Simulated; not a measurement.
# Ta3N: from a guess to a relaxed structure, part 2 of 2

Aim: relax a trial structure of Ta3N and see where it ends.

DFT PBE, scalar-relativistic, plane waves, PAW. The steps go on from the part before.

**5. Spin check on a coarse mesh**

input.yaml

```yaml
crystal:
  lattice:
    - [-2.541361767, 2.541361767, 2.541361767]
    - [2.541361767, -2.541361767, 2.541361767]
    - [2.541361767, 2.541361767, -2.541361767]
  atoms:
    - { symbol: Ta, position: [0.0, 0.5, 0.5], spin: 1.0 }
    - { symbol: Ta, position: [0.5, 0.0, 0.5], spin: 1.0 }
    - { symbol: Ta, position: [0.5, 0.5, 0.0], spin: 1.0 }
    - { symbol: "N", position: [0.0, 0.0, 0.0] }
basis:
  ecutwfc: 420
kpoints:
  mp_grid: { grid: [6, 6, 6] }
hamiltonian:
  xc: pbe
scf:
  occupations: { method: gaussian, width: 0.1 }
  lower_state_search: "off"
output:
  forces: true
  stress: true
  eigenvalues: true
  populations: true
magnetization:
  spin_polarized: true
```

Command:

```bash
$ dft run input.yaml --threads 1 --pin off --max-ram 2560MiB --backend cpu --events-out ev --progress --plain --runs-dir out
```

Output, cut to the lines that bear on the results:

```text
[...]
SCF converged after 14 iterations
Magnetization: 0.0000 μB (22.0000 up, 22.0000 down)
Absolute magnetization: 0.0000 μB (∫|ρ↑−ρ↓|, with the PAW one-centre terms)
Spin contamination: 0.0000 ħ² per cell (⟨S²⟩ above its minimum at these occupations)
[...]
       -0.011976       0.000000      -0.000000
        0.000000      -0.011976       0.000000
        0.000000      -0.000000      -0.011976
  P = ⅓ Tr σ = -0.0120 GPa (-0.120 kbar)
--- Band table (eV; the first three rows and the last of 32) ---
[...]
--- Löwdin populations: 4 sites ---
  site symbol       q [e]    m [muB]
     0     Ta     12.6558     0.0000
     1     Ta     12.6558     0.0000
     2     Ta     12.6558     0.0000
     3      N      5.8450    -0.0000
  spilling = 0.004263 (of n_electrons = 44.000000)
```

Wall time 3.7 s (1 thread of Intel Xeon Platinum 8488C (Sapphire Rapids), shared host); peak memory 0.4 GiB.

By site:

```
atom  Löwdin electrons
 Ta1             12.66
 Ta2             12.66
 Ta3             12.66
  N4              5.85
```

The Löwdin counts miss 0.19 of the 44 electrons, which the atomic orbitals do not span, so they are no charges.

The same cell is solved with trial moments on Ta. The largest site moment that stays is 0.00 μB and the cell's total 0.00 μB. The workflow keeps spin only above 0.25 μB on a site, so the next run goes without spin.

**6. Relaxation on the finer mesh**

The end of the coarse run is made exact in the group found at a tolerance of 0.06 Å and reduced to its primitive cell.

input.yaml

```yaml
crystal:
  lattice:
    - [-2.541361767, 2.541361767, 2.541361767]
    - [2.541361767, -2.541361767, 2.541361767]
    - [2.541361767, 2.541361767, -2.541361767]
  atoms:
    - { symbol: Ta, position: [0.0, 0.5, 0.5] }
    - { symbol: Ta, position: [0.5, 0.0, 0.5] }
    - { symbol: Ta, position: [0.5, 0.5, 0.0] }
    - { symbol: "N", position: [0.0, 0.0, 0.0] }
basis:
  ecutwfc: 420
kpoints:
  mp_grid: { grid: [14, 14, 14] }
hamiltonian:
  xc: pbe
scf:
  occupations: { method: gaussian, width: 0.1 }
output:
  forces: true
  stress: true
  eigenvalues: true
relax:
  adjacent_minimum: "off"
  f_tol: 0.01
  max_steps: 80
  cell: { stress_tol: 0.05 }
```

Command:

```bash
$ dft run input.yaml --threads 1 --pin off --max-ram 2560MiB --backend cpu --events-out ev --progress --plain --runs-dir out
```

Output, cut to the lines that bear on the results:

```text
Warning: RAYON_NUM_THREADS=1 ignored (pool sized by the plan → 1); use --threads N
[...]
Pseudopotentials: kind: paw
Pseudopotential: Ta, paw, valence charge 13, recommended cutoff 420 eV (normal), Ta.paw
Pseudopotential: N, paw, valence charge 5, recommended cutoff 420 eV (normal), N.paw
Functional definition: PBE
[...]
Crystal: 4 atoms, lattice volume = 65.654 Å³
[...]
  cell:  # Å, volume = 65.9516 Å³
    - [-2.545199203516325, 2.545199203516325, 2.545199203516325]
    - [2.545199203516325, -2.545199203516325, 2.545199203516325]
    - [2.545199203516325, 2.545199203516325, -2.545199203516325]
  atoms:
    - { symbol: Ta, position: [5.462022632038258e-36, 0.5, 0.5] }
    - { symbol: Ta, position: [0.5, 1.3515645047233907e-35, 0.5] }
    - { symbol: Ta, position: [0.5, 0.5, -1.3807803127812765e-36] }
    - { symbol: N, position: [-1.328234212210227e-47, -5.869359289091141e-46, -6.612452483489836e-46] }
```

Run time: 27 s. Hardware: 1 thread of Intel Xeon Platinum 8488C (Sapphire Rapids), shared host; peak memory 0.5 GiB.

The steps of the relaxation:

```csv
step,energy from step 1 (eV/cell),largest force component (eV/Å),pressure (GPa),volume (Å³)
1,0.0000,0.0000,0.75,65.65
2,0.0007,0.0000,-0.76,66.25
3,-0.0003,0.0000,-0.01,65.95
4,-0.0007,0.0000,0.00,65.95
```

Step 1 is the start. Step 4 repeats the geometry before it on a plane-wave basis chosen anew for that cell, so its energy need not be comparable with the rows above. Step 2 was tried and not accepted.

Lengths and angles in the start's conventional setting:

|  | before | after | change |
| --- | --- | --- | --- |
| a (Å) | 5.083 | 5.090 | +0.2 % |
| b (Å) | 5.083 | 5.090 | +0.2 % |
| c (Å) | 5.083 | 5.090 | +0.2 % |
| volume (Å³/atom) | 16.41 | 16.49 | +0.5 % |
| shortest distance (Å) | 2.541 | 2.545 | +0.2 % |
| space group (0.01 Å) | Im-3m | Im-3m | same |

Forces and stress were held to the start's 48 operations: a distortion of lower symmetry was not tested.

**7. Variant: preconditioner local_kerker**

input.yaml

```yaml
crystal:
  lattice:
    - [-2.5451992035, 2.5451992035, 2.5451992035]
    - [2.5451992035, -2.5451992035, 2.5451992035]
    - [2.5451992035, 2.5451992035, -2.5451992035]
  atoms:
    - { symbol: Ta, position: [0.0, 0.5, 0.5] }
    - { symbol: Ta, position: [0.5, 0.0, 0.5] }
    - { symbol: Ta, position: [0.5, 0.5, 0.0] }
    - { symbol: "N", position: [0.0, 0.0, 0.0] }
basis:
  ecutwfc: 420
kpoints:
  mp_grid: { grid: [14, 14, 14] }
hamiltonian:
  xc: pbe
scf:
  occupations: { method: gaussian, width: 0.1 }
  mixing: { preconditioner: local_kerker }
output:
  forces: true
  eigenvalues: true
  stress: true
```

Command:

```bash
$ dft run input.yaml --threads 1 --pin off --max-ram 2560MiB --backend cpu --events-out ev --progress --plain --runs-dir out
```

Output, cut to the lines that bear on the results:

```text
Warning: RAYON_NUM_THREADS=1 ignored (pool sized by the plan → 1); use --threads N
[...]
Pseudopotentials: kind: paw
Pseudopotential: Ta, paw, valence charge 13, recommended cutoff 420 eV (normal), Ta.paw
Pseudopotential: N, paw, valence charge 5, recommended cutoff 420 eV (normal), N.paw
Functional definition: PBE
[...]
Crystal: 4 atoms, lattice volume = 65.952 Å³
[...]
  atom   1  Ta     0.00000000    -0.00000000    -0.00000000
  atom   2  Ta     0.00000000     0.00000000     0.00000000
  atom   3  Ta     0.00000000    -0.00000000     0.00000000
  atom   4  N     -0.00000000     0.00000000     0.00000000
[...]
--- Stress (GPa, compression-positive) ---
        0.002484       0.000000       0.000000
       -0.000000       0.002484       0.000000
        0.000000       0.000000       0.002484
  P = ⅓ Tr σ = 0.0025 GPa (0.025 kbar)
--- Band table (eV; the first three rows and the last of 104) ---
[... band rows left out ...]
[...]
```

It took 6.3 s on 1 thread of Intel Xeon Platinum 8488C (Sapphire Rapids), shared host; peak memory 0.47 GiB.

```
    run     ending  energy change  pressure (GPa)  gap (eV)  force (eV/Å)  cycles   time
 step 6  converged              0             0.0      0.00          0.00       -   27 s
variant  converged   0.0 meV/atom             0.0      0.00          0.00       7  6.3 s
```

With the changed mixing the energy agrees within 0.5 meV/atom.

**8. Results**

The summary covers parts 1 to 2. Changes of volume or cell count from the first structure of part 1.

| quantity | value |
| --- | --- |
| symmetry at the end (tolerance 0.05 Å) | space group Im-3m (No. 229) |
| conventional cell | a = 5.090 Å, b = 5.090 Å, c = 5.090 Å, α = 90.00°, β = 90.00°, γ = 90.00° |
| volume | 16.49 Å³/atom |
| energy over the elements (uncorrected; H, N, O, F and Cl as molecules) | +1.19 eV/atom |
| gap on the mesh | none (metal) |

In words: The space group Im-3m (No. 229) is kept, and the volume per atom shrinks by 5.5 % from the first guess. With a positive formation energy it can't be a ground state. No finished test with a distortion of lower symmetry is shown, so the end may be a saddle point. Spin-orbit coupling is left out for Ta. Other magnetic orders were not searched.
